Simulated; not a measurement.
# CH2ClN (SMILES [H]/N=C/Cl): wB97M-V/STO-3G

What is the electronic atomisation energy of CH2ClN at wB97M-V/STO-3G? 

Program for the calculation: unnamed code.

64 further runs of the same task are left out: 4 that didn't finish, 60 set aside as unsound or not needed.

### Step 1. Starting point

CH2ClN has 5 atoms, charge 0, and is taken as a singlet. SMILES: `[H]/N=C/Cl`. The shape is that of a PBE0-D4/def2-TZVP optimisation.

Bond lengths: N1–C2 1.247 Å, C2–Cl3 1.729 Å, N1–H4 1.019 Å, C2–H5 1.091 Å. Angles: N1–C2–Cl3 121.0°, N1–C2–H5 128.0°, Cl3–C2–H5 111.0°, C2–N1–H4 110.5°.

### Step 2. The energy at wB97M-V/STO-3G

job.yaml

```yaml
crystal:
  periodic: [false, false, false]
  atoms:
    - {symbol: N, position_ang: [-0.754800, -0.588400, -0.272200]}
    - {symbol: C, position_ang: [0.240900, 0.066200, 0.096600]}
    - {symbol: Cl, position_ang: [1.513100, -0.680300, 0.999000]}
    - {symbol: H, position_ang: [-1.400600, 0.006400, -0.789200]}
    - {symbol: H, position_ang: [0.451300, 1.122600, -0.075600]}
basis:
  gaussian:
    orbitals: STO-3G
hamiltonian:
  xc: {name: wB97M-V}
total_charge: 0
accuracy: high
```

Started as:

```
$ dft run job.yaml --threads 1 --pin off --max-ram 2610MiB --events-out events.jsonl --progress --plain --runs-dir runs
```

Output:

```text
Warning: RAYON_NUM_THREADS=1 ignored (pool sized by the plan → 1); use --threads N
Functional definition: wB97M-V
  name "wB97M-V"
  parameter omega = 0.3/bohr
  parameter cx = 0.15
  parameter cx01 = 1.007
  parameter cx10 = 0.259
  parameter css00 = 0.443
  parameter css04 = -1.437
  parameter css10 = -4.535
  parameter css20 = -3.390
  parameter css43 = 4.278
  parameter cos00 = 1.000
  parameter cos10 = 1.358
  parameter cos20 = 2.924
  parameter cos21 = -8.812
  parameter cos60 = -1.390
  parameter cos61 = 9.142
  parameter b = 6.0
  parameter c = 0.01
  gx(w, u) = 1 - cx + cx01*u + cx10*w
  gss(w, u) = css00 + css04*u^4 + css10*w + css20*w^2 + css43*w^4*u^3
  gos(w, u) = cos00 + cos10*w + (cos20 + cos21*u)*w^2 + (cos60 + cos61*u)*w^6
  exchange = spin_sum(e_x_unif_sr(omega)*gx(b97_w, b97_u_x)) + cx*exact_x_sr(omega) + exact_x_lr(omega)
  correlation = spin_sum(e_c_pw_mod_same_spin*gss(b97_w, b97_u_same))
      + integral(e_c_pw_mod_opposite_spin*gos(b97_w_opposite, b97_u_opposite)) + vv10(b, c)
376 factors; integrals over basis functions are off by at most 1.5e-8 eV
146 factors; integrals over basis functions are off by at most 7.1e-10 eV
mean field evaluation 1: about -14909.7177 eV, gradient 3.1e1 eV
mean field evaluation 2: about -14909.9201 eV, gradient 3.5e1 eV
mean field evaluation 4: about -14912.9073 eV, gradient 8.3e-1 eV
mean field evaluation 8: about -14912.8821 eV, gradient 6.0e-3 eV
mean field evaluation 16: about -14912.8821 eV, gradient 2.5e-7 eV
mean field -14912.88211903 eV, -548.0383095598 hartree, gradient 3.8e-8 eV, S^2 0.000000; 0 other end points of the search recorded, 0 dependent functions left out
reference -14912.88212104 eV, -548.0383096336 hartree; 16, 16 occupied and 5, 5 virtual orbitals, 376 factors
Total energy: -14912.88212104 eV, -548.0383096336 hartree
```

It took 19 s on 1 thread of Arm Neoverse V1, shared host; peak memory 0.26 GiB.

### Step 3. The C atom at the same level

molecule.yaml

```yaml
crystal:
  periodic: [false, false, false]
  atoms:
    - symbol: C
      position_ang: [0.000000, 0.000000, 0.000000]
basis:
  gaussian:
    orbitals: STO-3G
magnetization:
  spin_polarized: true
  initial_magnetization: 2
hamiltonian:
  xc: {name: wB97M-V}
accuracy: high
```

Run the same way, it converges to -37.34862 Eh (log not shown).

### Step 4. The Cl atom at the same level

run.yaml

```yaml
basis:
  gaussian:
    orbitals: STO-3G
crystal:
  periodic: [false, false, false]
  atoms:
    - {symbol: Cl, position_ang: [0.000000, 0.000000, 0.000000]}
magnetization:
  spin_polarized: true
  initial_magnetization: 1
hamiltonian:
  xc: {name: wB97M-V}
accuracy: high
```

Run the same way, it converges to -455.16968 Eh (log not shown).

### Step 5. The H atom at the same level

input.yaml

```yaml
crystal:
  periodic: [false, false, false]
  atoms:
    - symbol: H
      position_ang: [0.000000, 0.000000, 0.000000]
basis:
  gaussian:
    orbitals: STO-3G
hamiltonian:
  xc: {name: wB97M-V}
accuracy: high
magnetization:
  spin_polarized: true
  initial_magnetization: 1
total_charge: 0
```

Run the same way, it converges to -0.45654 Eh (log not shown).

### Step 6. The N atom at the same level

input.yaml

```yaml
crystal:
  periodic: [false, false, false]
  atoms:
    - {symbol: N, position_ang: [0.000000, 0.000000, 0.000000]}
basis:
  gaussian: {orbitals: STO-3G}
magnetization: {spin_polarized: true, initial_magnetization: 3}
hamiltonian: {xc: {name: wB97M-V}}
accuracy: high
```

Run the same way, it converges to -53.89131 Eh (log not shown).

### Step 7. What came out

Level: wB97M-V/STO-3G.

| quantity | value |
| --- | --- |
| molecule: total energy | -548.03831 Eh |
| C atom: total energy | -37.34862 Eh |
| C atom: ⟨S²⟩ | 2.000 |
| Cl atom: total energy | -455.16968 Eh |
| Cl atom: ⟨S²⟩ | 0.750 |
| H atom: total energy | -0.45654 Eh |
| H atom: ⟨S²⟩ | 0.750 |
| N atom: total energy | -53.89131 Eh |
| N atom: ⟨S²⟩ | 3.750 |
| electronic atomisation energy | 19.473 eV |

What this shows: Taking the molecule apart into free atoms costs 19.47 eV (1879 kJ/mol), before zero-point energy and without spin-orbit coupling. In a minimal basis such a difference can be off by several eV, whatever the method.
